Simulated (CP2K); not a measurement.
# C2H9GeP (SMILES [CH3][GeH]([CH3])[PH2]): GFN1-xTB

What is the energy difference between two shapes of C2H9GeP at GFN1-xTB? 

The calculation is run with CP2K 2026.2.

1 further run of the same task is left out (set aside as unsound or not needed).

### Step 1. Starting point

The species is C2H9GeP (13 atoms), meant as a singlet with charge 0. SMILES: `[CH3][GeH]([CH3])[PH2]`. Geometry: a rough force-field guess. This is one conformer, not always the lowest.

Bond lengths: C1–Ge2 1.882 Å, Ge2–C3 1.914 Å, Ge2–P4 2.248 Å, C1–H5 1.154 Å, C1–H6 1.130 Å, C1–H7 1.128 Å, Ge2–H8 1.536 Å, C3–H9 1.085 Å, C3–H10 1.145 Å, C3–H11 1.127 Å, P4–H12 1.417 Å, P4–H13 1.404 Å. Some angles: C1–Ge2–C3 108.2°, C1–Ge2–P4 110.6°, C3–Ge2–P4 107.9°, C1–Ge2–H8 110.2°, C3–Ge2–H8 107.9°, P4–Ge2–H8 111.8°, Ge2–C1–H5 110.9°, Ge2–C1–H6 113.6°, Ge2–C1–H7 112.4°, Ge2–C3–H9 112.8°.

### Step 2. Energy and forces at GFN1-xTB

run.inp reads:

```
&GLOBAL
  PROJECT run
  RUN_TYPE ENERGY_FORCE
  PRINT_LEVEL MEDIUM
&END

&FORCE_EVAL
  METHOD Quickstep
  &DFT
    # Quickstep
    &QS
      METHOD XTB
      EPS_DEFAULT 1.0E-10
      &XTB
        GFN_TYPE 1
        CHECK_ATOMIC_CHARGES F
      &END
    &END
    # no periodic images
    &POISSON
      PERIODIC NONE
      POISSON_SOLVER ANALYTIC
    &END
    &SCF
      SCF_GUESS ATOMIC
      EPS_SCF 1.0E-07
      MAX_SCF 150
      &DIAGONALIZATION
        ALGORITHM STANDARD
      &END
      &MIXING
        METHOD BROYDEN_MIXING
        ALPHA 0.4
        NBUFFER 8
      &END
    &END
    &PRINT
      &MOMENTS
        PERIODIC F
        REFERENCE COM
        MAX_MOMENT 1
      &END
      &MO ON
        ENERGIES T
        OCCUPATION_NUMBERS T
        NDIGITS 6
        &EACH
          QS_SCF 0
        &END
        ADD_LAST NUMERIC
      &END
      &HIRSHFELD OFF
      &END
    &END
  &END
  &SUBSYS
    # vacuum box
    &CELL
      ABC 20.3 20.3 20
      PERIODIC NONE
    &END
    &COORD
      C     -1.094000     1.263200    -0.701000
      Ge    -0.298100    -0.413600    -0.390800
      C      1.586300    -0.150800    -0.180000
      P     -1.085900    -1.326000     1.506400
      H     -2.232800     1.155600    -0.857000
      H     -0.955700     1.994900     0.149200
      H     -0.692700     1.763600    -1.628800
      H     -0.514700    -1.335600    -1.599600
      H      2.044600     0.317600    -1.044600
      H      1.803600     0.523200     0.719200
      H      2.094000    -1.131800     0.042300
      H     -0.093800    -2.330700     1.628300
      H     -0.540400    -0.364300     2.371100
    &END
    &TOPOLOGY
      &CENTER_COORDINATES
      &END
    &END
  &END
  &PRINT
    &FORCES ON
    &END
  &END
&END
```

Started as:

```bash
$ OMP_NUM_THREADS=1 cp2k.psmp -i run.inp -o run.out
```

What it wrote:

```text
CP2K| version string:                                       CP2K version 2026.2
[...]
 GLOBAL| Method name                                                        CP2K
[...]
 GLOBAL| Run type                                                   ENERGY_FORCE
[...]
                             - Atoms:                                         13
[...]
                             - Spherical basis functions:                     44
[...]
 Number of electrons:                                                         26
[...]
     1 NoMix/Diag. 0.40E+00    0.0     1.41074386       -13.2277643179 -1.32E+01
[...]
    74 Broy./Diag. 0.40E+00    0.0     0.00000009       -13.3759730453 -7.67E-08
  *** SCF run converged in    74 steps ***
[...]
 TB_DIPOLE| Moment [Debye]          0.03090538       0.13329307       0.91209599
 TB_DIPOLE| Derivative [a.u.]       0.00000000       0.00000000       0.00000000
[...]
 ENERGY| Total FORCE_EVAL ( QS ) energy [hartree]            -13.375973049097746
 FORCES| Atomic forces [hartree/bohr]
 FORCES|   Atom     x               y               z               |f|
 FORCES|      1 -3.63224410E-02  4.16380466E-02 -1.34426174E-02   5.68660760E-02
 FORCES|      2  9.00890688E-04 -3.06407712E-02 -8.04475827E-03   3.16920590E-02
 FORCES|      3  2.93085258E-02 -1.10969837E-04  2.59749292E-02   3.91624686E-02
 FORCES|      4 -1.24126268E-02 -1.20454805E-02  7.30554098E-03   1.87759909E-02
 FORCES|      5  2.96909990E-02  6.38652411E-03  4.10275979E-03   3.06459744E-02
 FORCES|      6 -2.26659954E-03 -1.40080258E-02 -1.48046576E-02   2.05070755E-02
 FORCES|      7 -8.13542256E-03 -7.07097860E-03  1.62945084E-02   1.95370121E-02
 FORCES|      8  2.90646100E-04  7.91460050E-03  1.01586082E-02   1.28810984E-02
 FORCES|      9  5.08235992E-03 -1.02382783E-03 -1.13023272E-03   5.30622576E-03
 FORCES|     10 -5.34263905E-03 -1.50114271E-02 -2.03578163E-02   2.58520294E-02
 FORCES|     11 -4.43338221E-03  1.84747014E-02 -5.89337584E-03   1.98922434E-02
 FORCES|     12 -2.24112648E-03  1.06806282E-02  3.42101608E-03   1.14368622E-02
 FORCES|     13  5.88081614E-03 -5.18301986E-03 -3.58390450E-03   8.61928447E-03
[...]
```

Run time: 1 s. Hardware: 1 thread of Intel Xeon Platinum 8375C at 2.90GHz (Ice Lake), shared host; peak memory 0.19 GiB.

### Step 3. The distorted shape

molecule.inp reads:

```
&GLOBAL
  PROJECT_NAME molecule
  RUN_TYPE ENERGY_FORCE
  PRINT_LEVEL MEDIUM
&END

&FORCE_EVAL
  METHOD Quickstep
  &DFT
    &QS
      METHOD XTB
      EPS_DEFAULT 1.0E-10
      &XTB
        GFN_TYPE 1
        CHECK_ATOMIC_CHARGES F
      &END
    &END
    &POISSON
      PERIODIC NONE
      POISSON_SOLVER ANALYTIC
    &END
    &SCF
      SCF_GUESS ATOMIC
      EPS_SCF 1.0E-07
      MAX_SCF 150
      &DIAGONALIZATION
        ALGORITHM STANDARD
      &END
      &MIXING
        METHOD BROYDEN_MIXING
        ALPHA 0.4
        NBUFFER 8
      &END
    &END
    &PRINT
      &MOMENTS
        PERIODIC F
        REFERENCE COM
        MAX_MOMENT 1
      &END
      &MO ON
        ENERGIES T
        OCCUPATION_NUMBERS T
        NDIGITS 6
        &EACH
          QS_SCF 0
        &END
        ADD_LAST NUMERIC
      &END
      &HIRSHFELD OFF
      &END
    &END
  &END
  &SUBSYS
    &CELL
      ABC 20.3 20.4 20.1
      PERIODIC NONE
    &END
    &COORD
      C     -1.022324     1.370877    -0.690059
      Ge    -0.354668    -0.479477    -0.502598
      C      1.653986    -0.156124    -0.190873
      P     -1.172727    -1.434303     1.634840
      H     -2.209231     1.151919    -0.663787
      H     -0.914432     2.081717     0.123152
      H     -0.756091     1.830144    -1.645921
      H     -0.628381    -1.355819    -1.510115
      H      1.982057     0.536586    -1.055937
      H      1.867278     0.523429     0.672259
      H      2.122029    -1.154079    -0.012401
      H     -0.126053    -2.362455     1.747310
      H     -0.622123    -0.404722     2.499881
    &END
    &TOPOLOGY
      &CENTER_COORDINATES
      &END
    &END
  &END
  &PRINT
    &FORCES ON
    &END
  &END
&END
```

Started as:

```bash
$ OMP_NUM_THREADS=1 cp2k.psmp -i molecule.inp > molecule.out 2>&1
```

What it wrote:

```text
CP2K| version string:                                       CP2K version 2026.2
[...]
 GLOBAL| Method name                                                        CP2K
[...]
 GLOBAL| Run type                                                   ENERGY_FORCE
[...]
                             - Atoms:                                         13
[...]
                             - Spherical basis functions:                     44
[...]
 Number of electrons:                                                         26
[...]
     1 NoMix/Diag. 0.40E+00    0.0     1.36239047       -13.1915754780 -1.32E+01
[...]
    92 Broy./Diag. 0.40E+00    0.0     0.00000007       -13.3480394849  1.22E-09
  *** SCF run converged in    92 steps ***
[...]
 TB_DIPOLE| Moment [Debye]         -0.10790286      -0.05694337       0.48380736
 TB_DIPOLE| Derivative [a.u.]       0.00000000       0.00000000       0.00000000
[...]
 ENERGY| Total FORCE_EVAL ( QS ) energy [hartree]            -13.348039492783315
 FORCES| Atomic forces [hartree/bohr]
 FORCES|   Atom     x               y               z               |f|
 FORCES|      1 -6.16085982E-02 -2.12259023E-02 -4.09363728E-03   6.52910114E-02
 FORCES|      2  3.15313593E-02  4.20892170E-02  9.75968885E-02   1.10864248E-01
 FORCES|      3 -1.01922564E-02  1.81629754E-02 -1.15463875E-02   2.38137529E-02
 FORCES|      4  4.26557722E-03  1.88588790E-02 -2.06101163E-02   2.82600311E-02
 FORCES|      5  4.23180577E-02  1.64530945E-02 -8.77653813E-03   4.62444586E-02
 FORCES|      6  9.68592337E-03 -2.46875994E-03  2.38780796E-03   1.02768436E-02
 FORCES|      7 -3.67642996E-03  5.42867354E-05  3.53835335E-03   5.10284516E-03
 FORCES|      8 -1.24082764E-02 -3.65642971E-02 -4.96343316E-02   6.28846564E-02
 FORCES|      9  1.86114399E-03 -3.42785088E-02  1.75014582E-02   3.85328569E-02
 FORCES|     10 -9.22252571E-03 -1.54328845E-02 -4.48898415E-03   1.85305122E-02
 FORCES|     11  5.29120568E-03  2.18344943E-02 -1.17524678E-02   2.53547332E-02
 FORCES|     12  1.62196418E-03  6.34835842E-03  2.79059517E-03   7.12178656E-03
 FORCES|     13  5.32855126E-04 -1.38309525E-02 -1.29126405E-02   1.89292225E-02
[...]
```

Wall time 1.1 s (1 thread of Intel Xeon Platinum 8375C at 2.90GHz (Ice Lake), shared host); peak memory 0.19 GiB.

### Step 4. What came out

At GFN1-xTB:

```
                                                  quantity          value
                                 first shape: total energy   -13.37597 Eh
    first shape: dipole moment (from atomic charges alone)         0.92 D
                                  first shape: HOMO energy      -11.05 eV
                            first shape: dispersion energy  -12.74 kJ/mol
                     first shape: largest force on an atom     2.924 eV/Å
                             distorted shape: total energy   -13.34804 Eh
distorted shape: dipole moment (from atomic charges alone)         0.50 D
                              distorted shape: HOMO energy      -10.85 eV
                        distorted shape: dispersion energy  -12.43 kJ/mol
                 distorted shape: largest force on an atom     5.701 eV/Å
                    energy change with the atoms displaced       0.760 eV
```

With the atoms displaced the energy rises by 0.76 eV (73.3 kJ/mol). The first shape isn't relaxed at this level, so the change isn't measured from a minimum. The largest force (first shape) is 2.92 eV/Å: the shape isn't a stationary point for this species at this level. The dipole (first shape) comes from point charges on the atoms alone, without atomic dipoles, so it is partial. The dipole (distorted shape) comes from point charges on the atoms alone, without atomic dipoles, so it is partial.
